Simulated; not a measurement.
# LiScIn: a trial structure relaxed, part 3 of 4

Aim: relax LiScIn from this start, KZnP type (P6_3/mmc, No. 194), and see where it ends.

DFT PBE, scalar-relativistic, plane waves, PAW. The steps go on from the part before.

**4. A loose first relaxation (candidate A)**

Contents of input.yaml:

```yaml
crystal:
  lattice:
    - [5.0519351365, 0.0, 0.0]
    - [-2.5259675683, 4.3751041665, 0.0]
    - [0.0, 0.0, 5.9723608326]
  atoms:
    - { symbol: Li, position: [0.0, 0.0, 0.0] }
    - { symbol: Li, position: [0.0, 0.0, 0.5] }
    - { symbol: Sc, position: [0.3333333333, 0.6666666667, 0.75] }
    - { symbol: Sc, position: [0.6666666667, 0.3333333333, 0.25] }
    - { symbol: In, position: [0.3333333333, 0.6666666667, 0.25] }
    - { symbol: In, position: [0.6666666667, 0.3333333333, 0.75] }
basis:
  ecutwfc: 420
kpoints:
  mp_grid: { grid: [6, 6, 4] }
hamiltonian:
  xc: pbe
scf:
  occupations: { method: gaussian, width: 0.1 }
  lower_state_search: "off"
output:
  forces: true
  stress: true
  eigenvalues: true
relax:
  adjacent_minimum: "off"
  f_tol: 0.04
  max_steps: 70
  cell: { stress_tol: 0.4 }
```

Run with:

```bash
$ dft run input.yaml --threads 1 --pin off --max-ram 2560MiB --backend cpu --events-out ev --progress --plain --runs-dir out
```

The log of the run:

```text
Warning: RAYON_NUM_THREADS=1 ignored (pool sized by the plan → 1); use --threads N
Engine: dft, aarch64-unknown-linux-gnu
Pseudopotentials: kind: paw
Pseudopotential: Li, paw, valence charge 3, recommended cutoff 420 eV (normal), Li.paw
Pseudopotential: Sc, paw, valence charge 11, recommended cutoff 420 eV (normal), Sc.paw
Pseudopotential: In, paw, valence charge 13, recommended cutoff 420 eV (normal), In.paw
Functional definition: PBE
  parameter kappa = 0.804
  parameter beta = 0.06672455060314922
  exchange = pbe_x(kappa = kappa, mu = beta*pi^2/3)
  correlation = pbe_c(beta = beta)
Crystal: 6 atoms, lattice volume = 132.006 Å³
Basis set: ecut = 420 eV, 2593 PW (Γ), exchange–correlation on 72×72×80 points (8 copies of the dense FFT grid, shifted against one another)
Bands: 33, of which v1, the nominal top of the filled ones, is band 27 counted from 1 (26 counted from 0)
Symmetry: 24 space group operations
Space group: P63/mmc (ITA 194), of the structure as read, at distance tolerance 5.1e-5 Å
k-points: 21 of 144
Non-local potential: Li, projectors of the file, l = 0: 3, l = 1: 2, l = 2: 1
Non-local potential: Sc, projectors of the file, l = 0: 3, l = 1: 2, l = 2: 3, l = 3: 1
Non-local potential: In, projectors of the file, l = 0: 2, l = 1: 2, l = 2: 2, l = 3: 2
PAW form: soft (Blöchl's): semilocal exchange-correlation on the pseudo side does not see the compensation charge
PAW one-centre angular grid: Li, 110 points (default); XC on 64 Gauss nodes
PAW one-centre angular grid: Sc, 590 points (default); XC on 64 Gauss nodes
PAW one-centre angular grid: In, 590 points (default); XC on 64 Gauss nodes
Initial density: superposition of atomic densities (neutral atoms: chi_scale 0, normalization atom), corrected by the library's trained network
Initial wavefunctions: pseudopotential atomic-orbital guess
Functional: x = pbe(κ = 0.804, μ = 0.2195149727645171), c = pbe(β = 0.06672455060314922)
SCF iter   1: F=—  HF=-15878.306529 eV  |F-HF|=—  |Δ(HF+E_count)|=         —  Δρ=3.72e-3  dr2=3.21e-2  ethr=1.77e-3  ⟨swp⟩=6.4  Hψ=3128  notcnv=0
preconditioner: auto → Kerker (q_TF=auto, 2.351 Å⁻¹)  [metal: Δε(μ)=0.043 eV  Ē_g=10.486 eV  σ=0.100 eV  W_gap=0.23  n_scr=22 (ndim 8)  ℏωp=18.8 eV  f_vac=0.000  D(μ)=3.93/eV (n_scr^D=22)]
SCF iter   2: F=—  HF=-15878.300028 eV  |F-HF|=—  |Δ(HF+E_count)|=   6.50e-3  Δρ=1.88e-3  dr2=1.11e-2  ethr=5.94e-5  ⟨swp⟩=1.2  Hψ=866  notcnv=0
SCF iter   3: F=—  HF=-15878.297300 eV  |F-HF|=—  |Δ(HF+E_count)|=   2.73e-3  Δρ=4.42e-4  dr2=8.08e-4  ethr=2.06e-5  ⟨swp⟩=2.0  Hψ=823  notcnv=0
SCF iter   4: F=—  HF=-15878.297063 eV  |F-HF|=—  |Δ(HF+E_count)|=   2.37e-4  Δρ=1.07e-4  dr2=3.74e-5  ethr=1.50e-6  ⟨swp⟩=2.0  Hψ=826  notcnv=0
SCF iter   5: F=—  HF=-15878.297035 eV  |F-HF|=—  |Δ(HF+E_count)|=   2.85e-5  Δρ=3.90e-5  dr2=2.86e-6  ethr=6.92e-8  ⟨swp⟩=2.0  Hψ=828  notcnv=0
SCF iter   6: F=—  HF=-15878.297034 eV  |F-HF|=—  |Δ(HF+E_count)|=   1.81e-7  Δρ=1.45e-5  dr2=3.19e-7  ethr=5.29e-9  ⟨swp⟩=3.0  Hψ=1263  notcnv=0
SCF iter   7: F=-15878.297034 eV  HF=-15878.297034 eV  |F-HF|=2.83e-9  |Δ(HF+E_count)|=   2.69e-8  Δρ=2.94e-6  dr2=1.14e-8  ethr=1.85e-10  ⟨swp⟩=8.7  Hψ=2828  notcnv=0
SCF 1 converged in 7 iterations: F = -15878.297034 eV  dr2 = 1.14e-8
relax step   1: F+E_penalty+E_count = -15878.29703431 eV  Δ(F+E_penalty+E_count) = +0.000e0 eV  max|allowed force component| = 8.886e-17 eV/Å  Δτ_max = 0.0000 Å  P = -0.153 GPa  Ω = 132.006 Å³  (7 SCF iters, dr2 threshold 1.00e-7 eV, accepted)
Crystal: 6 atoms, lattice volume = 131.294 Å³
Basis set: ecut = 420 eV, 2557 PW (Γ), exchange–correlation on 72×72×80 points (8 copies of the dense FFT grid, shifted against one another)
Initial density: handed on by an earlier stage of this run
Initial wavefunctions: those handed on with the density
iter 1 solved again at ethr=3.77e-6 eV; its pass at ethr=3.10e-3 eV (dr2=2.03e-3 eV) is discarded
SCF iter   1: F=—  HF=-15878.299362 eV  |F-HF|=—  |Δ(HF+E_count)|=         —  Δρ=9.34e-4  dr2=1.95e-3  ethr=3.77e-6  ⟨swp⟩=2.0  Hψ=3765  notcnv=0
preconditioner: auto → Kerker (q_TF=auto, 2.353 Å⁻¹)  [metal: Δε(μ)=0.101 eV  Ē_g=10.521 eV  σ=0.100 eV  W_gap=0.43  n_scr=22 (ndim 8)  ℏωp=18.9 eV  f_vac=0.000  D(μ)=4.27/eV (n_scr^D=22)]
SCF iter   2: F=—  HF=-15878.298991 eV  |F-HF|=—  |Δ(HF+E_count)|=   3.71e-4  Δρ=5.24e-4  dr2=6.94e-4  ethr=3.61e-6  ⟨swp⟩=1.4  Hψ=707  notcnv=0
SCF iter   3: F=—  HF=-15878.298802 eV  |F-HF|=—  |Δ(HF+E_count)|=   1.88e-4  Δρ=1.11e-4  dr2=3.33e-5  ethr=1.29e-6  ⟨swp⟩=2.0  Hψ=818  notcnv=0
SCF iter   4: F=—  HF=-15878.298759 eV  |F-HF|=—  |Δ(HF+E_count)|=   4.31e-5  Δρ=2.93e-5  dr2=1.95e-6  ethr=6.16e-8  ⟨swp⟩=2.0  Hψ=839  notcnv=0
iter 5 did not close the SCF: its close was put off for the readings that it lacked (scf_convergence_deferred on its scf_iter line)
SCF iter   5: F=-15878.298759 eV  HF=-15878.298759 eV  |F-HF|=7.28e-8  |Δ(HF+E_count)|=   1.76e-7  Δρ=9.28e-6  dr2=2.02e-7  ethr=3.62e-9  ⟨swp⟩=2.0  Hψ=846  notcnv=0
SCF iter   6: F=-15878.298759 eV  HF=-15878.298759 eV  |F-HF|=1.60e-10  |Δ(HF+E_count)|=   2.55e-8  Δρ=2.17e-6  dr2=7.61e-9  ethr=3.74e-10  ⟨swp⟩=2.3  Hψ=2208  notcnv=0
SCF 2 converged in 6 iterations: F = -15878.298759 eV  dr2 = 7.61e-9
relax step   2: F+E_penalty+E_count = -15878.29875888 eV  Δ(F+E_penalty+E_count) = -1.725e-3 eV  max|allowed force component| = 4.221e-17 eV/Å  Δτ_max = 0.0000 Å  P = +0.123 GPa  Ω = 131.294 Å³  energy of the carried Pulay correction = +1.035e-4 eV  (6 SCF iters, dr2 threshold 6.00e-7 eV, accepted)
Crystal: 6 atoms, lattice volume = 131.626 Å³
iter 1 solved again at ethr=3.43e-7 eV; its pass at ethr=3.10e-3 eV (dr2=1.85e-4 eV) is discarded
SCF iter   1: F=—  HF=-15878.299625 eV  |F-HF|=—  |Δ(HF+E_count)|=         —  Δρ=3.50e-4  dr2=2.75e-4  ethr=3.43e-7  ⟨swp⟩=2.2  Hψ=3395  notcnv=0
preconditioner: auto → Kerker (q_TF=auto, 2.352 Å⁻¹)  [metal: Δε(μ)=0.015 eV  Ē_g=10.515 eV  σ=0.100 eV  W_gap=0.08  n_scr=22 (ndim 8)  ℏωp=18.9 eV  f_vac=0.000  D(μ)=4.23/eV (n_scr^D=22)]
SCF iter   2: F=—  HF=-15878.299542 eV  |F-HF|=—  |Δ(HF+E_count)|=   8.35e-5  Δρ=1.92e-4  dr2=9.15e-5  ethr=3.43e-7  ⟨swp⟩=1.9  Hψ=748  notcnv=0
SCF iter   3: F=—  HF=-15878.299517 eV  |F-HF|=—  |Δ(HF+E_count)|=   2.53e-5  Δρ=4.81e-5  dr2=6.22e-6  ethr=1.69e-7  ⟨swp⟩=2.0  Hψ=762  notcnv=0
iter 4 did not close the SCF: its close was put off for the readings that it lacked (scf_convergence_deferred on its scf_iter line)
SCF iter   4: F=-15878.299515 eV  HF=-15878.299515 eV  |F-HF|=1.72e-7  |Δ(HF+E_count)|=   1.66e-6  Δρ=1.33e-5  dr2=3.92e-7  ethr=1.15e-8  ⟨swp⟩=2.3  Hψ=954  notcnv=0
iter 5 did not close the SCF: its close was put off for the readings that it lacked (scf_convergence_deferred on its scf_iter line)
SCF iter   5: F=-15878.299515 eV  HF=-15878.299515 eV  |F-HF|=1.14e-8  |Δ(HF+E_count)|=   6.76e-8  Δρ=4.48e-6  dr2=4.01e-8  ethr=7.27e-10  ⟨swp⟩=2.0  Hψ=1067  notcnv=0
SCF iter   6: F=-15878.299515 eV  HF=-15878.299515 eV  |F-HF|=2.84e-10  |Δ(HF+E_count)|=   4.59e-9  Δρ=9.90e-7  dr2=1.63e-9  ethr=7.42e-11  ⟨swp⟩=1.5  Hψ=1693  notcnv=0
SCF 3 converged in 6 iterations: F = -15878.299515 eV  dr2 = 1.63e-9
relax step   3: F+E_penalty+E_count = -15878.29951486 eV  Δ(F+E_penalty+E_count) = -7.560e-4 eV  max|allowed force component| = 8.866e-17 eV/Å  Δτ_max = 0.0000 Å  P = -0.008 GPa  Ω = 131.626 Å³  energy of the carried Pulay correction = +5.497e-5 eV  (6 SCF iters, dr2 threshold 6.00e-7 eV, accepted)
Initial wavefunctions: pseudopotential atomic-orbital guess (no wavefunctions were taken with the density)
iter 1 solved again at ethr=3.57e-8 eV; its pass at ethr=3.10e-3 eV (dr2=1.93e-5 eV) is discarded
SCF iter   1: F=—  HF=-15878.299496 eV  |F-HF|=—  |Δ(HF+E_count)|=         —  Δρ=7.29e-6  dr2=1.15e-8  ethr=3.57e-8  ⟨swp⟩=3.3  Hψ=4738  notcnv=0
preconditioner: auto → Kerker (q_TF=auto, 2.352 Å⁻¹)  [metal: Δε(μ)=0.010 eV  Ē_g=10.511 eV  σ=0.100 eV  W_gap=0.06  n_scr=22 (ndim 8)  ℏωp=18.9 eV  f_vac=0.000  D(μ)=4.27/eV (n_scr^D=22)]
SCF iter   2: F=—  HF=-15878.299463 eV  |F-HF|=—  |Δ(HF+E_count)|=   3.25e-5  Δρ=3.81e-6  dr2=3.80e-9  ethr=2.13e-11  ⟨swp⟩=2.6  Hψ=1298  notcnv=0
iter 3 did not close the SCF: its close was put off for the readings that it lacked (scf_convergence_deferred on its scf_iter line)
SCF iter   3: F=-15878.299463 eV  HF=-15878.299463 eV  |F-HF|=8.37e-11  |Δ(HF+E_count)|=   4.27e-9  Δρ=5.94e-7  dr2=2.27e-10  ethr=7.04e-12  ⟨swp⟩=2.0  Hψ=1036  notcnv=0
iter 4 did not close the SCF: its close was put off for the readings that it lacked (scf_convergence_deferred on its scf_iter line)
SCF iter   4: F=-15878.299463 eV  HF=-15878.299463 eV  |F-HF|=1.09e-11  |Δ(HF+E_count)|=  1.24e-10  Δρ=1.24e-7  dr2=3.51e-11  ethr=1.00e-12  ⟨swp⟩=1.0  Hψ=693  notcnv=0
iter 5 did not close the SCF: its close was put off for the readings that it lacked (scf_convergence_deferred on its scf_iter line)
SCF iter   5: F=-15878.299463 eV  HF=-15878.299463 eV  |F-HF|=0.00e0  |Δ(HF+E_count)|=  3.64e-12  Δρ=4.60e-8  dr2=4.21e-12  ethr=1.00e-12  ⟨swp⟩=1.0  Hψ=693  notcnv=0
iter 6 did not close the SCF: its close was put off for the readings that it lacked (scf_convergence_deferred on its scf_iter line)
SCF iter   6: F=-15878.299463 eV  HF=-15878.299463 eV  |F-HF|=3.64e-12  |Δ(HF+E_count)|=  3.64e-12  Δρ=1.31e-8  dr2=1.97e-13  ethr=1.00e-12  ⟨swp⟩=1.0  Hψ=693  notcnv=0
SCF iter   7: F=-15878.299463 eV  HF=-15878.299463 eV  |F-HF|=1.82e-12  |Δ(HF+E_count)|=    0.00e0  Δρ=4.19e-9  dr2=1.51e-14  ethr=1.00e-12  ⟨swp⟩=1.0  Hψ=1470  notcnv=0
SCF 4 converged in 7 iterations: F = -15878.299463 eV  dr2 = 1.51e-14
relax step   4: F+E_penalty+E_count = -15878.29946306 eV  Δ(F+E_penalty+E_count) = +5.181e-5 eV  max|allowed force component| = 8.481e-17 eV/Å  Δτ_max = 0.0000 Å  P = -0.008 GPa  Ω = 131.626 Å³  stress off target by 1.93e-2 GPa  SCF on the basis re-selected at this cell (its energy is not comparable with the rows above)  (7 SCF iters)
basis re-selected at this cell: Δ(F+E_penalty+E_count) = +5.181e-5 eV, ΔP = +0.000 GPa vs the last step (what re-selecting the basis moved, of the pressure what is left beyond the Pulay correction that the steps carried, after the strain that the cell walked since its last selection, with what the two solves' SCF thresholds leave and, on support functions, any second-order correction that the steps lacked; it is no measure of the basis error at this ecutwfc). This SCF's stress stands 1.93e-2 GPa from its target on what of the cell is left free (relax.cell.stress_tol is 4.00e-1 GPa) and its largest allowed force component is 8.48e-17 eV/Å (relax.f_tol is 4.00e-2 eV/Å): within both
SCF converged after 7 iterations
Free energy (F): -15878.299463 eV
Harris-Foulkes:  -15878.299463 eV  (|F-HF|=1.82e-12)
Internal energy: -15878.278114 eV  (E = F + TS)
E sigma→0 (E₀):  -15878.288788 eV
Entropy (-TS):   -0.021349 eV (-3.558 meV/atom)
Fermi energy:    7.768238 eV
--- Per-component energies (eV) ---
  E_band       = -617.210397
  E_kinetic    = 1050.914451
  E_local      = -4582.900104  (includes V_loc(G=0)·N_el)
  E_nonlocal   = 830.051160
  E_hartree    = 1714.880447
  E_xc         = -662.372643
  E_vxc        = -486.661888  (∫ρ·V_xc dr)
  E_paw        = -10258.699831  (= ΣΔE_a)
  E_vpaw       = -858.375007  (= ΣTr[D̂ρ^β])
  E_aug_tail   = 0.000100  (compensation charges beyond the density's cutoff)
  E_ewald      = -3970.151695
  E_smearing   = -0.021349  (= −TS)
  E_closure    = 0.000000  (closes the sum)
  Σ components = -15878.299463   (vs F -15878.299463, Δ=0.00e0)
--- Forces (eV/Å), atoms counted from 1 ---
  atom   1  Li     0.00000000     0.00000000     0.00000000
  atom   2  Li    -0.00000000    -0.00000000     0.00000000
  atom   3  Sc     0.00000000     0.00000000    -0.00000000
  atom   4  Sc    -0.00000000    -0.00000000     0.00000000
  atom   5  In     0.00000000     0.00000000    -0.00000000
  atom   6  In    -0.00000000    -0.00000000     0.00000000
  max |Σ_I F_I| component: 1.73e-17 eV/Å
--- Stress (GPa, compression-positive) ---
       -0.002594       0.000000      -0.000000
        0.000000      -0.002594      -0.000000
       -0.000000      -0.000000      -0.019339
  P = ⅓ Tr σ = -0.0082 GPa (-0.082 kbar)
--- Band table (eV; the first three rows and the last of 21) ---
  k-point 0: bands = ["-42.0588", "-42.0566", "-38.1785", "-38.1699", "-20.7068", "-20.7068", "-20.6973", "-20.6973", "-20.6822", "-20.6580", "-6.2120", "-6.2037", "-6.1386", "-6.1386", "-6.1304", "-6.1304", "-6.1285", "-6.1285", "-6.0798", "-6.0798", "0.6835", "3.1840", "6.0110", "7.1092", "7.1092", "7.2392", "7.2392", "8.7392", "8.7392", "9.1817", "9.4606", "9.4606", "9.6517"]
  k-point 1: bands = ["-42.0585", "-42.0569", "-38.1773", "-38.1712", "-20.7055", "-20.7055", "-20.6987", "-20.6987", "-20.6801", "-20.6630", "-6.1992", "-6.1930", "-6.1440", "-6.1440", "-6.1333", "-6.1333", "-6.1148", "-6.1148", "-6.0826", "-6.0826", "0.9556", "2.6789", "6.2956", "7.0358", "7.0358", "7.1189", "7.1189", "8.5517", "8.9906", "8.9906", "9.6561", "9.6561", "10.3012"]
  k-point 2: bands = ["-42.0577", "-42.0577", "-38.1742", "-38.1742", "-20.7021", "-20.7021", "-20.7021", "-20.7021", "-20.6730", "-20.6730", "-6.1843", "-6.1843", "-6.1416", "-6.1416", "-6.1416", "-6.1416", "-6.0946", "-6.0946", "-6.0946", "-6.0946", "1.7114", "1.7114", "6.9928", "6.9928", "6.9928", "6.9928", "7.2233", "7.2233", "9.4978", "9.4978", "9.4978", "9.4978", "10.6555"]
  k-point 20: bands = ["-42.0575", "-42.0575", "-38.1742", "-38.1742", "-20.7070", "-20.7070", "-20.7026", "-20.7026", "-20.6700", "-20.6700", "-6.1760", "-6.1760", "-6.1432", "-6.1432", "-6.1376", "-6.1376", "-6.1093", "-6.1093", "-6.1062", "-6.1062", "2.8244", "2.8244", "5.0513", "5.0513", "6.0019", "6.0019", "8.0718", "8.0718", "8.8188", "8.8188", "9.3728", "9.3728", "9.9316"]
--- Relaxed structure (3 steps of the walk, 3 accepted, 1 SCFs on fresh bases) ---
  F+E_penalty+E_count = -15878.29946306 eV   max|allowed force component| = 8.481e-17 eV/Å   (the final SCF, on the basis selected at the relaxed cell)
  cell:  # Å, volume = 131.6262 Å³
    - [5.060873545299449, 2.8918521162292485e-11, -4.322364591050492e-19]
    - [-2.5304367726747685, 4.38284505555548, 2.1611822955466422e-19]
    - [-5.109867860582476e-19, 7.530107950130615e-34, 5.934178552201567]
  atoms:
    - { symbol: Li, position: [-1.754380365775016e-35, 9.170876620625222e-37, 8.957605796143219e-37] }
    - { symbol: Li, position: [-3.009265538105056e-35, -4.5854383095669876e-36, 0.49999999999999994] }
    - { symbol: Sc, position: [0.3333333333333332, 0.6666666666666665, 0.75] }
    - { symbol: Sc, position: [0.6666666666666665, 0.33333333333333326, 0.24999999999999997] }
    - { symbol: In, position: [0.3333333333333332, 0.6666666666666665, 0.24999999999999997] }
    - { symbol: In, position: [0.6666666666666665, 0.33333333333333326, 0.75] }
```

Wall time 27 s (1 thread of Arm Neoverse V1, shared host); peak memory 0.43 GiB.

The steps of the relaxation:

```
step  energy from step 1 (eV/cell)  largest force component (eV/Å)  pressure (GPa)  volume (Å³)
   1                        0.0000                          0.0000           -0.15       132.01
   2                       -0.0017                          0.0000            0.12       131.29
   3                       -0.0025                          0.0000           -0.01       131.63
   4                       -0.0024                          0.0000           -0.01       131.63
```

Step 1 is the start. Step 4 repeats the geometry before it on a plane-wave basis chosen anew for that cell, so its energy need not be comparable with the rows above.

|  | before | after | change |
| --- | --- | --- | --- |
| a (Å) | 5.052 | 5.061 | +0.2 % |
| b (Å) | 5.052 | 5.061 | +0.2 % |
| c (Å) | 5.972 | 5.934 | -0.6 % |
| volume (Å³/atom) | 22.00 | 21.94 | -0.3 % |
| shortest distance (Å) | 2.917 | 2.922 | +0.2 % |
| space group (0.01 Å) | P6_3/mmc | P6_3/mmc | same |

Forces and stress were held to the start's 24 operations: a distortion of lower symmetry was not tested.

[end of part 3 of 4]
